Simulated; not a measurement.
# C2H7B + H2: a complex and its separated parts

Aim: how far the complex at one end of a reaction step lies below its separated, relaxed parts, level by level.

Program: an electronic-structure code, Gaussian basis. Level of theory: PBE0-D4/def2-TZVP structures, single points in def2-TZVPP, no counterpoise correction. These are calculated values, not measurements.

Levels: SPW92, PBE-D4, BLYP-D4, r2SCAN-D4, B97M-V, PBE0-D4, B3LYP-D4, r2SCAN0-D4, BHLYP-D4, CAM-B3LYP-D4, wB97X-V, wB97M-V, B2PLYP, PBE-QIDH, RPA on PBE, Hartree-Fock, MP2, CCSD, CCSD(T).

Cores are frozen in the correlated methods. B3LYP uses VWN-RPA correlation. B2PLYP carries no dispersion term here.

78 further runs of the same task are left out: 78 set aside as unsound or not needed.

### 1 The system as given

The complex: 12 atoms, charge 0, spin multiplicity 1.

Atoms are counted from 1 here; the program's logs count them from 0.

Bond lengths: B1–C2 1.589 Å, B1–H4 1.209 Å, B1–H5 1.206 Å, B1–H6 1.438 Å, B1–H7 1.436 Å, C2–C3 1.524 Å, C2–H8 1.096 Å, C2–H9 1.098 Å, C3–H10 1.093 Å, C3–H11 1.096 Å, C3–H12 1.094 Å, H6–H7 0.809 Å. Angles: C2–B1–H4 118.5°, C2–B1–H5 120.5°, C2–B1–H6 105.6°, C2–B1–H7 107.4°, H4–B1–H5 111.9°, H4–B1–H6 109.6°, H4–B1–H7 81.0°, H5–B1–H6 84.2°, H5–B1–H7 109.8°, H6–B1–H7 32.7°, B1–C2–C3 115.2°, B1–C2–H8 111.6°, B1–C2–H9 105.5°, C3–C2–H8 110.0°, C3–C2–H9 109.2°, H8–C2–H9 104.8°, C2–C3–H10 112.4°, C2–C3–H11 111.4° and more.

As a file:

```mol
C2H9B
  3D, bonds by distance, orders not assigned

 12 12  0  0  0  0  0  0  0  0999 V2000
   -0.2336    1.1870    0.0490 B   0  0
    0.3251   -0.1121   -0.6755 C   0  0
   -0.0985   -1.4356   -0.0496 C   0  0
   -1.3995    1.2133    0.3697 H   0  0
    0.1734    2.2804   -0.2555 H   0  0
    0.5903    1.3653    1.2137 H   0  0
   -0.0814    0.9888    1.4634 H   0  0
    1.4157   -0.0786   -0.7786 H   0  0
   -0.0550   -0.0613   -1.7041 H   0  0
    0.2651   -2.2987   -0.6137 H   0  0
    0.2864   -1.5358    0.9715 H   0  0
   -1.1877   -1.5127    0.0096 H   0  0
  1  2  8  0
  1  4  8  0
  1  5  8  0
  1  6  8  0
  1  7  8  0
  2  3  8  0
  2  8  8  0
  2  9  8  0
  3 10  8  0
  3 11  8  0
  3 12  8  0
  6  7  8  0
M  END
```

Its parts: C2H7B holds atoms 1, 2, 3, 4, 5, 8, 9, 10, 11, 12; H2 holds atoms 6, 7. Each part counts its atoms afresh in its own runs.

### 2 Relaxing C2H7B alone

Contents of relax-a/in.yaml:

```yaml
crystal:
  periodic: [false, false, false]
  atoms:
    - {symbol: B, position_ang: [-0.233600, 1.186961, 0.049016]}
    - {symbol: C, position_ang: [0.325070, -0.112072, -0.675456]}
    - {symbol: C, position_ang: [-0.098529, -1.435609, -0.049599]}
    - {symbol: H, position_ang: [-1.399515, 1.213300, 0.369651]}
    - {symbol: H, position_ang: [0.173434, 2.280390, -0.255477]}
    - {symbol: H, position_ang: [1.415651, -0.078570, -0.778620]}
    - {symbol: H, position_ang: [-0.054986, -0.061286, -1.704113]}
    - {symbol: H, position_ang: [0.265067, -2.298743, -0.613660]}
    - {symbol: H, position_ang: [0.286355, -1.535846, 0.971455]}
    - {symbol: H, position_ang: [-1.187719, -1.512651, 0.009589]}
basis:
  gaussian: {orbitals: def2-TZVP}
hamiltonian: {xc: pbe0, dispersion: d4}
relax: {f_tol: 0.005, max_steps: 200}
```

Run with:

```console
$ dft run in.yaml --threads 2 --pin off --events-out ev --progress --plain --max-ram 4352MiB
```

The runs that follow: Relaxing H2 alone; SPW92/def2-TZVPP; PBE-D4/def2-TZVPP; BLYP-D4/def2-TZVPP; r2SCAN-D4/def2-TZVPP; B97M-V/def2-TZVPP; PBE0-D4/def2-TZVPP; B3LYP-D4/def2-TZVPP; r2SCAN0-D4/def2-TZVPP; BHLYP-D4/def2-TZVPP; CAM-B3LYP-D4/def2-TZVPP; wB97X-V/def2-TZVPP; wB97M-V/def2-TZVPP; B2PLYP/def2-TZVPP; PBE-QIDH/def2-TZVPP; RPA on PBE/def2-TZVPP; CCSD(T)/def2-TZVPP; Vibrations of C2H7B; Vibrations of H2.

What does the calculation give? Wanted: complex less parts, CCSD(T)/def2-TZVPP; with zero-point energy; largest T1 diagnostic.

The runs gave:

```
                              quantity          value
complex less parts, CCSD(T)/def2-TZVPP   +2.21 kJ/mol
                with zero-point energy  +24.00 kJ/mol
                 largest T1 diagnostic          0.009
```

What this shows: At CCSD(T) the complex lies 2.21 kJ/mol above its parts. B3LYP-D4 is the best functional here (+1.16 kJ/mol from CCSD(T)); SPW92 is the worst (-64.51 kJ/mol). Mean unsigned error by rung: LDA 64.51, GGA 13.09, meta-GGA 9.03, hybrid 10.62, range-separated hybrid 3.35, double hybrid 7.78 kJ/mol. PBE-D4 gives a relative energy 24.96 kJ/mol too low, an error of 1128 % of the reference. No counterpoise was applied, and triple zeta lacks some correlation, so the CCSD(T) reference has a basis error of its own, and close matches with it are partly luck.

Run times: 136 of the runs behind this (inputs of 2 to 12 atoms) took 0.1 s to 2.3 min of wall time each (median 3.2 s), on 2 threads of Arm Neoverse V1. Among them: BLYP-D4/def2-TZVPP (7 runs, 2 to 12 atoms), 0.15 to 3.6 s each; B3LYP-D4/def2-TZVPP (7 runs, 2 to 12 atoms), 0.1 to 4 s each; PBE0-D4/def2-TZVP relaxation (4 runs, 2 to 10 atoms), 0.25 to 28 s each; r2SCAN0-D4/def2-TZVPP (7 runs, 2 to 12 atoms), 0.35 to 5.5 s each; wB97M-V/def2-TZVPP (7 runs, 2 to 12 atoms), 0.25 to 10 s each; PBE0-D4/def2-TZVP vibrational analysis (7 runs, 2 to 12 atoms), 0.3 s to 2.3 min each. The times give a sense of scale, and aren't a controlled comparison. The hosts were shared, so the times are rough. The program was a development build.
